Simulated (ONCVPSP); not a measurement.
# Zinc: generating and testing an ONCV potential

Do these settings give a usable potential? It is generated, then checked for transferability, scattering, ghosts and hardness.

Method: ONCVPSP 4.0.1.1 (patched build), PBE, scalar-relativistic.

## Step 1: Starting point

Typed settings, in words:

```json
{
  "element": "zinc (Zn, Z = 30)",
  "type": "optimised norm-conserving Vanderbilt (ONCV)",
  "frozen core": "[Ne] 3s2",
  "valence charge": "18",
  "reference configuration": "3p6 3d10 4s2",
  "partial waves": "4s: rc 1.90 bohr, ncon 4, nbas 8, qcut 4.4 1/bohr, 2 projectors, debl 2 Ha; 3p: rc 0.70 bohr, ncon 4, nbas 7, qcut 13.9 1/bohr, 2 projectors, debl 1.9 Ha; 3d: rc 1.00 bohr, ncon 4, nbas 9, qcut 15.4 1/bohr, 2 projectors, debl 1.2 Ha",
  "local potential": "polynomial inside 0.65 bohr (lpopt 5, dvloc0 0 Ha)",
  "core correction": "Teter function, fcfact 3, rcfact 1.5"
}
```

The outer shells as boxes (Hund's rule for the drawing; the calculation is spin-unpolarised):

```
[Ne] core
3s [↑↓]
3p [↑↓][↑↓][↑↓]
3d [↑↓][↑↓][↑↓][↑↓][↑↓]
4s [↑↓]
```

## Step 2: The generation run

File Zn.dat:

```
# ATOM AND REFERENCE CONFIGURATION
# atsym  z   nc   nv     iexc    psfile
  Zn 30.00    4    3        4      upf
#
#   n    l    f
    1    0    2.00
    2    0    2.00
    2    1    6.00
    3    0    2.00
    3    1    6.00
    3    2   10.00
    4    0    2.00
#
# PSEUDOPOTENTIAL AND OPTIMIZATION
# lmax
    2
#
#   l,   rc,      ep,       ncon, nbas, qcut
    0    1.90    0.00    4    8    4.40
    1    0.70    0.00    4    7   13.90
    2    1.00    0.00    4    9   15.40
#
# LOCAL POTENTIAL
# lloc, lpopt,  rc(5),   dvloc0
    4    5    0.65    0.00
#
# VANDERBILT-KLEINMAN-BYLANDER PROJECTORs
# l, nproj, debl
    0    2    2.00
    1    2    1.90
    2    2    1.20
#
# MODEL CORE CHARGE
# icmod, fcfact, rcfact
    3    3.00    1.50
#
# LOG DERIVATIVE ANALYSIS
# epsh1, epsh2, depsh
   -5.00    5.00    0.04
#
# OUTPUT GRID
# rlmax, drl
    6.00    0.01
#
# TEST CONFIGURATIONS
# ncnf
    4
# nvcnf
#   n    l    f
    3
    3    1    6.00
    3    2   10.00
    4    0    1.00
#
    3
    3    1    6.00
    3    2   10.00
    4    0    0.00
#
    3
    3    1    6.00
    3    2    9.00
    4    0    0.00
#
    3
    3    1    5.00
    3    2   10.00
    4    0    2.00
#
```

Started as:

```console
$ oncvpsp.x < Zn.dat > Zn.out
```

The output, Zn.out (without the consistency checks and plot data):

```text
ONCVPSP  (Optimized Norm-Conservinng Vanderbilt PSeudopotential)
scalar-relativistic version 4.0.1.1, modified

#   n    l    f        energy (Ha)
    1    0    2.00    -3.5006446E+02
    2    0    2.00    -4.2567923E+01
    2    1    6.00    -3.6897366E+01
    3    0    2.00    -4.7492011E+00
    3    1    6.00    -3.0649849E+00
    3    2   10.00    -3.7265387E-01
    4    0    2.00    -2.1971926E-01

Reference configufation results
  iterations    29
  all-electron total energy (Ha)   -1.79601874D+03

Begin loop to  construct optimized pseudo wave functions
and semi-local pseudopoentials for all angular momenta

   Wellstate for l =  0  n =  6
     eigenvalue =   1.7803
     asymptotic potential =   2.2803
     half-point radius =  4.3365

Calculating optimized projector #   1

 for l=   0

    Fraction of norm inside rc  0.259398
    Optimizing pswf for qcut=   4.40 a_B^-1,  ecut=   9.66 Ha
    Residual kinetic energy error=  2.70D-05 Ha

    Energy error per electron        Cutoff
         Ha          eV             Ha
         0.01000     0.27211        4.28
         0.00100     0.02721        6.69
         0.00010     0.00272        8.69
         0.00001     0.00027       13.83

Calculating optimized projector #   2

 for l=   0

    Fraction of norm inside rc  0.117369
    Optimizing pswf for qcut=   4.40 a_B^-1,  ecut=   9.66 Ha
    Residual kinetic energy error=  2.12D-04 Ha

    Energy error per electron        Cutoff
         Ha          eV             Ha
         0.01000     0.27211        5.93
         0.00100     0.02721        7.91
         0.00010     0.00272       20.26
         0.00001     0.00027       61.81

WARNING wellstate: negative energy specified for n= 4 l=  1
WARNING scattering state with energy  0.25000000
WARNING will be used for the first projector

   Wellstate for l =  1  n =  4
     eigenvalue =   0.2500
     asymptotic potential =   0.7500
     half-point radius =  3.2203

Calculating optimized projector #   1

 for l=   1

    Fraction of norm inside rc  0.538904
    Optimizing pswf for qcut=  13.91 a_B^-1,  ecut=  96.68 Ha
    Residual kinetic energy error=  4.90D-04 Ha

    Energy error per electron        Cutoff
         Ha          eV             Ha
         0.01000     0.27211       39.13
         0.00100     0.02721       87.40
         0.00010     0.00272      238.53
         0.00001     0.00027      303.01

Calculating optimized projector #   2

 for l=   1

    Fraction of norm inside rc  0.031266
    Optimizing pswf for qcut=  13.91 a_B^-1,  ecut=  96.68 Ha
    Residual kinetic energy error=  4.19D-05 Ha

    Energy error per electron        Cutoff
         Ha          eV             Ha
         0.01000     0.27211       27.60
         0.00100     0.02721       39.49
         0.00010     0.00272       86.39
         0.00001     0.00027      170.03

   Wellstate for l =  2  n =  4
     eigenvalue =   0.8273
     asymptotic potential =   1.3273
     half-point radius =  3.3581

Calculating optimized projector #   1

 for l=   2

    Fraction of norm inside rc  0.674502
    Optimizing pswf for qcut=  15.38 a_B^-1,  ecut= 118.29 Ha
    Residual kinetic energy error=  7.10D-06 Ha

    Energy error per electron        Cutoff
         Ha          eV             Ha
         0.01000     0.27211       80.81
         0.00100     0.02721       95.13
         0.00010     0.00272      106.25
         0.00001     0.00027      117.07

Calculating optimized projector #   2

 for l=   2

    Fraction of norm inside rc  0.074550
    Optimizing pswf for qcut=  15.38 a_B^-1,  ecut= 118.29 Ha
    Residual kinetic energy error=  1.96D-06 Ha

    Energy error per electron        Cutoff
         Ha          eV             Ha
         0.01000     0.27211       69.23
         0.00100     0.02721       87.21
         0.00010     0.00272      100.92
         0.00001     0.00027      111.43

Construct Vanderbilt / Kleinmman-Bylander projectors

B matrix Hermiticity error, ll=   0
   1   2   -8.4747E-05

  Orthonormal projector coefficients  1.0230E+01  8.0131E-01

B matrix Hermiticity error, ll=   1
   1   2    4.6147E-04

  Orthonormal projector coefficients  1.5139E+01  2.8051E+00

B matrix Hermiticity error, ll=   2
   1   2    1.5545E-04

  Orthonormal projector coefficients -9.9147E+00 -3.6846E+00

Model core correction analysis
  based on d2Exc/dn_idn_j

d2excae - all-electron derivatives

   -3.956075D-02   -2.971718D-02   -2.123797D-03
   -2.971738D-02   -2.747084D-02   -6.134413D-03
   -2.123548D-03   -6.133193D-03   -3.284590D-02

d2excps - pseudofunction derivatives with no core correction

   -4.408083D-02   -3.584907D-02   -1.605122D-03
   -3.584932D-02   -3.154603D-02   -6.017521D-03
   -1.604848D-03   -6.016254D-03   -3.305047D-02

rms 2nd derivative error    3.540974E-03

rmatch, rhocmatch    0.3465   79.6172

Teter function model core charge with specified parameters

d2excps - pseudofunction derivatives with core correction

   -4.124520D-02   -3.394394D-02   -1.606412D-03
   -3.394415D-02   -3.015510D-02   -6.018354D-03
   -1.606139D-03   -6.017087D-03   -3.305046D-02

rms 2nd derivative error    2.270047E-03

Pseudoatom total energy -173.378932

Diagnostic tests using Vanderbilt-Kleinman-Bylander pseudopotentials
  1 or more projectors used as specified by nproj input data

   l    rcore       rmatch      e in        delta e   norm test  slope test

   0   1.9059751   1.9638446  -0.2197193  -0.0000007   1.0000201   1.0000044
   0   1.9059751   1.9638446   1.7802807   0.0000008   1.0001948   1.0001948

   1   0.7018664   0.7231765  -3.0649849  -0.0000990   1.0002484   1.0003665
   1   0.7018664   0.7231765   0.2500000   0.0000809   1.0005874   1.0005874

   2   1.0049241   1.0354358  -0.3726539  -0.0000105   1.0001642   1.0001723
   2   1.0049241   1.0354358   0.8273461  -0.0000138   1.0003396   1.0003396

 Testing for bound ghosts
   n   l    E NL Schr. Eq   E Basis Diag.   E Cutoff

       0                      -12.560538     71.64  WARNING - GHOST(-)
   1   0       -0.219720       -0.207690     71.64

   2   1       -3.065084       -3.053416    449.79

   3   2       -0.372664       -0.359078    438.73

 Testing for highly-localized positive-energy ghosts
       l    <radius>/rc     E Basis Diag.   E Cutoff

Test configuration 0

   n   l     f        eae           eps        diff
   1   0  2.0000 -350.06445616
   2   0  2.0000  -42.56792348
   2   1  6.0000  -36.89736575
   3   0  2.0000   -4.74920109
   3   1  6.0000   -3.06498485   -3.06508388   -9.90D-05
   3   2 10.0000   -0.37265387   -0.37266442   -1.05D-05
   4   0  2.0000   -0.21971926   -0.21971993   -6.69D-07

    Total energies and differences
      AE_ref= -1.79601874D+03  AE_tst= -1.79601874D+03  dif=  0.00D+00
      PS_ref= -1.73378932D+02  PS_tst= -1.73378932D+02  dif=  1.17D-12
      PSP excitation error= -1.17D-12

Test configuration 1

   n   l     f        eae           eps        diff
   1   0  2.0000 -350.42135238
   2   0  2.0000  -42.91734076
   2   1  6.0000  -37.24740084
   3   0  2.0000   -5.10449800
   3   1  6.0000   -3.42081080   -3.41845545    2.36D-03
   3   2 10.0000   -0.72618666   -0.72468084    1.51D-03
   4   0  1.0000   -0.51441851   -0.51495988   -5.41D-04

    Total energies and differences
      AE_ref= -1.79601874D+03  AE_tst= -1.79565534D+03  dif=  3.63D-01
      PS_ref= -1.73378932D+02  PS_tst= -1.73015270D+02  dif=  3.64D-01
      PSP excitation error= -2.60D-04

Test configuration 2

   n   l     f        eae           eps        diff
   1   0  2.0000 -350.83756540
   2   0  2.0000  -43.32207430
   2   1  6.0000  -37.65307431
   3   0  2.0000   -5.51656336
   3   1  6.0000   -3.83325218   -3.82695815    6.29D-03
   3   2 10.0000   -1.13393886   -1.12990969    4.03D-03

    Total energies and differences
      AE_ref= -1.79601874D+03  AE_tst= -1.79497759D+03  dif=  1.04D+00
      PS_ref= -1.73378932D+02  PS_tst= -1.72336420D+02  dif=  1.04D+00
      PSP excitation error= -1.36D-03

Test configuration 3

   n   l     f        eae           eps        diff
   1   0  2.0000 -351.62881192
   2   0  2.0000  -44.13272502
   2   1  6.0000  -38.46184034
   3   0  2.0000   -6.28704514
   3   1  6.0000   -4.59603184   -4.58967533    6.36D-03
   3   2  9.0000   -1.86385530   -1.85777560    6.08D-03

    Total energies and differences
      AE_ref= -1.79601874D+03  AE_tst= -1.79348800D+03  dif=  2.53D+00
      PS_ref= -1.73378932D+02  PS_tst= -1.70851785D+02  dif=  2.53D+00
      PSP excitation error=  3.59D-03

Test configuration 4

   n   l     f        eae           eps        diff
   1   0  2.0000 -350.91284551
   2   0  2.0000  -43.29266520
   2   1  6.0000  -37.63545414
   3   0  2.0000   -5.41629213
   3   1  5.0000   -3.72554651   -3.73057125   -5.02D-03
   3   2 10.0000   -0.99578814   -1.00221891   -6.43D-03
   4   0  2.0000   -0.58742973   -0.58418957    3.24D-03

    Total energies and differences
      AE_ref= -1.79601874D+03  AE_tst= -1.79263663D+03  dif=  3.38D+00
      PS_ref= -1.73378932D+02  PS_tst= -1.69993255D+02  dif=  3.39D+00
      PSP excitation error= -3.56D-03
```

Wall time 2.8 s (1 thread of Intel Xeon 6975P-C, shared host).

The projector energies used in the p channel were -3.065, 0.250 Ha; the program set a typed value aside.

All-electron and pseudo partial waves u(r) = r·R(r), from the program's wave files:

```tsv
r (bohr)	3d AE	3d PS
0.095	0.1098	0.0277
0.190	0.4110	0.1889
0.285	0.7061	0.4956
0.380	0.9067	0.8327
0.475	1.0092	1.0630
0.570	1.0360	1.1321
0.665	1.0138	1.0830
0.760	0.9640	0.9916
0.855	0.9006	0.9054
0.950	0.8324	0.8323
1.045	0.7642	0.7640
1.140	0.6987	0.6985
1.235	0.6372	0.6371
1.330	0.5804	0.5803
1.425	0.5283	0.5282
1.520	0.4808	0.4807
1.615	0.4377	0.4376
1.710	0.3985	0.3985
1.805	0.3631	0.3630
1.900	0.3309	0.3309
1.995	0.3018	0.3018
2.090	0.2754	0.2754
2.185	0.2514	0.2514
2.280	0.2296	0.2296
2.375	0.2098	0.2098
2.470	0.1918	0.1918
```

Densities times 4π (e/bohr³); a dash where the program caps the true core:

```tsv
r (bohr)	pseudo valence	true core	model core
0.095	5.021	–	214.8
0.285	57.85	221.1	89.57
0.475	86.11	19.84	12.93
0.665	47.64	7.94	0.2891
0.855	19.63	2.749	0.00497
1.045	8.422	0.8229	5.814e-06
1.235	3.867	0.2317	5.304e-05
1.425	1.962	0.06372	2.222e-05
1.615	1.111	0.01738	0
1.805	0.6899	0.004736	0
1.995	0.4581	0.001297	0
2.185	0.3177	0.0003567	0
2.375	0.2264	9.867e-05	0
```

## Step 3: Transferability, from the output's test configurations

The tests as a table, with energies relative to 3p6 3d10 4s2.

```csv
valence configuration,charge,ΔE all-electron (eV),error AE − PS (meV)
3p6 3d10 4s1,+1,9.889,-7.1
3p6 3d10 4s0,+2,28.331,-37
3p6 3d9 4s0,+3,68.865,+98
3p5 3d10 4s2,+1,92.032,-97
```

## Step 4: Logarithmic derivatives

Taken from the files of the generation run. The phase is arctan(r·R′/R) of the radial function R, unwrapped, with energies in Ha. A pole is an energy at which the radial function vanishes at the test radius. The pseudo phase is shifted by a multiple of π to meet the all-electron one at the reference energy. Levels narrower than the energy grid can be missing from the poles. The last column is the largest difference on the grid between −0.5 and +0.5 Ha.

| channel | radius (bohr) | reference (Ha) | poles AE | poles PS | window around the reference with phases within 0.05 rad (Ha) | largest difference near zero (rad) |
| --- | --- | --- | --- | --- | --- | --- |
| s | 1.93 | -0.22 | -4.72, 1.97 | 1.97 | -4.6 to 4.0 | 0.000 |
| p | 0.71 | -3.06 | none | none | the whole range | 0.000 |
| d | 1.02 | -0.37 | 1.51 | 1.51 | the whole range | 0.000 |

Phases (rad) along the scan:

```tsv
E (Ha)	s AE	s PS	p AE	p PS
-4.96	1.329	-1.784	-0.650	-0.650
-4.48	-1.780	-1.800	-0.766	-0.766
-4.00	-1.812	-1.820	-0.867	-0.867
-3.52	-1.840	-1.845	-0.954	-0.954
-3.04	-1.875	-1.879	-1.029	-1.029
-2.56	-1.923	-1.926	-1.093	-1.093
-2.08	-1.995	-1.997	-1.149	-1.149
-1.60	-2.119	-2.121	-1.198	-1.198
-1.12	-2.372	-2.374	-1.241	-1.241
-0.64	-2.989	-2.990	-1.278	-1.278
-0.16	-3.872	-3.872	-1.312	-1.312
0.32	-4.314	-4.314	-1.342	-1.342
0.80	-4.507	-4.507	-1.369	-1.369
1.28	-4.614	-4.614	-1.394	-1.394
1.76	-4.686	-4.686	-1.416	-1.416
2.24	-4.744	-4.744	-1.437	-1.437
2.72	-4.799	-4.800	-1.456	-1.456
3.20	-4.860	-4.865	-1.474	-1.474
3.68	-4.944	-4.963	-1.490	-1.490
4.16	-5.086	-5.181	-1.506	-1.506
4.64	-5.423	-6.149	-1.521	-1.521
```

## Step 5: Plane-wave cutoff and ghosts

Read off the output, the cutoffs (Ha) at which the residual kinetic energy of the hardest occupied pseudo-wave falls to 1 and 0.1 mHa per electron: 95 Ha and 239 Ha.

The program's own ghost test: GHOST(-) flagged for s at -341.8 eV; no localised positive-energy state flagged.

Cutoff (Ha) at which the first wave of each channel reaches a given error (Ha per electron):

```tsv
error	s	p	d
1.0e-02	4.3	39.1	80.8
3.2e-03	5.5	72.3	88.4
1.0e-03	6.7	87.4	95.1
3.2e-04	7.7	107.1	101.0
1.0e-04	8.7	238.5	106.3
3.2e-05	9.7	278.0	110.9
1.0e-05	13.8	303.0	117.1
```

## Step 6: Summary of results

| quantity | value |
| --- | --- |
| cutoffs for 1 and 0.1 mHa per electron, occupied waves | 95 Ha and 239 Ha |
| bound ghosts | s at -341.79 eV |
| GHOST(+) flags | none at low energy |
| largest test error (AE − PS) | +98 meV, for 3p6 3d9 4s0 |
| largest phase difference near zero energy, channels read | 0.000 rad |
| rms error of d²Exc/dn², without and with the model core | 3.54 and 2.27 mHa |
| projector energies reset by the program | p: -3.065, 0.250 Ha |

**Reading.** A bound ghost (s) makes it unfit for use: electrons can fall into a state that the atom doesn't have. By total energies transferability is fair: the largest error is 98 meV on 68.9 eV, for 3p6 3d9 4s0. That test lies far up in energy; among those under 40 eV, nearer to bonding, the largest error is 37 meV. The potential is very hard: the looser tolerance needs 95 Ha. The tighter tolerance needs 239 Ha, and converged work needs a cutoff nearer that. Near zero energy the phases of the channels with partial waves agree within 0.001 rad.
